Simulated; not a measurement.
**CH8SSi3: geometry optimisation**

The runs use an electronic-structure code; RKS PBE0-D4/def2-SVP.

## (1) The system as given

13 atoms, charge 0, spin multiplicity 1.

Atoms are counted from 1 here; the program's logs count them from 0.

Bond lengths: C1–Si2 1.904 Å, C1–Si5 1.893 Å, C1–H6 1.111 Å, C1–H7 1.110 Å, Si2–Si3 2.369 Å, Si2–H8 1.506 Å, Si2–H9 1.506 Å, Si3–S4 2.182 Å, Si3–H10 1.505 Å, Si3–H11 1.507 Å, S4–Si5 2.174 Å, Si5–H12 1.507 Å, Si5–H13 1.503 Å. Angles: Si2–C1–Si5 109.0°, Si2–C1–H6 108.9°, Si2–C1–H7 111.3°, Si5–C1–H6 107.8°, Si5–C1–H7 111.2°, H6–C1–H7 108.6°, C1–Si2–Si3 102.3°, C1–Si2–H8 112.6°, C1–Si2–H9 110.1°, Si3–Si2–H8 113.0°, Si3–Si2–H9 110.2°, H8–Si2–H9 108.5°, Si2–Si3–S4 103.2°, Si2–Si3–H10 114.3°, Si2–Si3–H11 112.5°, S4–Si3–H10 107.5°, S4–Si3–H11 111.5°, H10–Si3–H11 107.7° and more.

As a file:

```xyz
13
charge 0, multiplicity 1
C     0.0175    1.3580   -0.4272
Si   -1.0826    0.4575    0.8392
Si    0.1133   -1.5544    1.2045
S     1.7556   -1.4223   -0.2257
Si    0.8657    0.0730   -1.5289
H     0.8103    1.9145    0.1163
H    -0.5713    2.0792   -1.0323
H    -1.2894    1.2571    2.0981
H    -2.4297    0.1584    0.2349
H     0.7164   -1.6769    2.5776
H    -0.7312   -2.7787    0.9641
H    -0.1490   -0.5369   -2.4612
H     1.9948    0.6368   -2.3445
```

## (2) Relaxation

Input file input.yaml:

```yaml
crystal:
  periodic: [false, false, false]
  atoms:
    - { symbol: C, position_ang: [0.017516, 1.357969, -0.4272] }
    - { symbol: Si, position_ang: [-1.082649, 0.457457, 0.839243] }
    - { symbol: Si, position_ang: [0.113298, -1.554385, 1.204459] }
    - { symbol: S, position_ang: [1.755616, -1.422297, -0.225745] }
    - { symbol: Si, position_ang: [0.865709, 0.073003, -1.528893] }
    - { symbol: H, position_ang: [0.810341, 1.914529, 0.11627] }
    - { symbol: H, position_ang: [-0.571332, 2.07924, -1.032296] }
    - { symbol: H, position_ang: [-1.289396, 1.257085, 2.09806] }
    - { symbol: H, position_ang: [-2.429668, 0.158363, 0.234909] }
    - { symbol: H, position_ang: [0.716364, -1.67693, 2.57759] }
    - { symbol: H, position_ang: [-0.731234, -2.778724, 0.964065] }
    - { symbol: H, position_ang: [-0.148988, -0.536911, -2.461216] }
    - { symbol: H, position_ang: [1.994823, 0.636799, -2.344545] }
basis:
  gaussian: { orbitals: def2-SVP }
hamiltonian:
  xc: pbe0
  dispersion: d4
output:
  forces: true
relax:
  f_tol: 0.003
  max_steps: 120
```

On the command line:

```sh
> dft run input.yaml --threads 1 --pin off --max-ram 2560MiB --backend cpu --events-out ev --progress --plain --runs-dir out
```

Q: Estimate wall time and peak memory on 1 thread of Arm Neoverse V1, shared host.

About 82 s, with a peak of 0.32 GiB.
